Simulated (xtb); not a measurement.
# GFN1-xTB run of BH2SeF3 (SMILES F[B-](F)(F)[SeH2+])

Wanted: energy and forces of BH2SeF3. 

The results are computed with xtb 6.7.1.

5 further runs of the same task are left out: 5 set aside as unsound or not needed.

## Step 1: The molecule

BH2SeF3: 7 atoms, total charge 0, spin state singlet. SMILES: `F[B-](F)(F)[SeH2+]`. The shape was relaxed beforehand at GFN2-xTB.

Bond lengths: F1–B2 1.316 Å, B2–F3 1.322 Å, B2–F4 1.317 Å, Se5–H6 1.447 Å, Se5–H7 1.447 Å. Angles: F1–B2–F3 118.4°, F1–B2–F4 119.2°, F3–B2–F4 118.3°, H6–Se5–H7 91.0°.

## Step 2: Energy and gradient at GFN1-xTB

The input, start.xyz:

```xyz
7
BF3H2Se
F      0.22930    -0.98462     1.64294
B      0.29018    -1.01550     0.32876
F     -0.81439    -1.28702    -0.34459
F      1.44894    -1.23963    -0.25604
Se     0.19196     1.51740    -0.08911
H     -1.22853     1.59274     0.17685
H     -0.05626     1.34853    -1.50463
```

On the command line:

```
$ xtb start.xyz --gfn 1 --json --grad | tee start.out
```

The log of the run:

```text
* xtb version 6.7.1
[...]
          :  # basis functions                  30          :
[...]
          :  # electrons                        32          :
[...]
          :  Hamiltonian                  GFN1-xTB          :
[...]
          :  net charge                          0          :
          :  unpaired electrons                  0          :
[...]
   *** convergence criteria satisfied after 9 iterations ***
[...]
         ::                     SUMMARY                     ::
         :::::::::::::::::::::::::::::::::::::::::::::::::::::
         :: total energy             -21.397013758626 Eh    ::
         :: gradient norm              0.035526633554 Eh/a0 ::
         :: HOMO-LUMO gap              6.092747036816 eV    ::
         ::.................................................::
         :: SCC energy               -21.464150643707 Eh    ::
         :: -> electrostatic           0.063576922395 Eh    ::
         :: repulsion energy           0.068924386330 Eh    ::
         :: dispersion energy         -0.001787501249 Eh    ::
         :: halogen bond corr.         0.000000000000 Eh    ::
         :: add. restraining           0.000000000000 Eh    ::
         :: total charge               0.000000000000 e     ::
         :::::::::::::::::::::::::::::::::::::::::::::::::::::
[...]
        16        2.0000           -0.4338629             -11.8060 (HOMO)
        17                         -0.2099586              -5.7133 (LUMO)
[...]
     #   Z sym  total        # sym  WBO       # sym  WBO       # sym  WBO
 ---------------------------------------------------------------------------
     1   9 F    1.092 --     2 B    0.981
     2   5 B    3.214 --     1 F    0.981     4 F    0.979     3 F    0.965
                             5 Se   0.288
     3   9 F    1.078 --     2 B    0.965
     4   9 F    1.091 --     2 B    0.979
     5  34 Se   2.340 --     7 H    0.993     6 H    0.993     2 B    0.288
     6   1 H    0.996 --     5 Se   0.993
     7   1 H    0.996 --     5 Se   0.993
 ---------------------------------------------------------------------------
[...]
          | TOTAL ENERGY              -21.397013758626 Eh   |
          | GRADIENT NORM               0.035526633554 Eh/α |
          | HOMO-LUMO GAP               6.092747036816 eV   |
           -------------------------------------------------
[...]
```

Standard error:

```text
normal termination of xtb
```

Wall time 0.029 s (1 thread of Intel Xeon Platinum 8375C at 2.90GHz (Ice Lake), shared host).

## Step 3: Summary of results

Level: GFN1-xTB.

| quantity | value |
| --- | --- |
| total energy | -21.39701 Eh |
| dipole moment | 3.20 D |
| HOMO energy | -11.81 eV |
| LUMO energy | -5.71 eV |
| HOMO–LUMO gap | 6.09 eV |
| dispersion energy | -4.69 kJ/mol |
| largest force on an atom | 1.198 eV/Å |

What this shows: Mulliken charges run from -0.32 on F3 to +0.73 on B2. The largest force is 1.20 eV/Å: the shape isn't a stationary point for this species at this level.
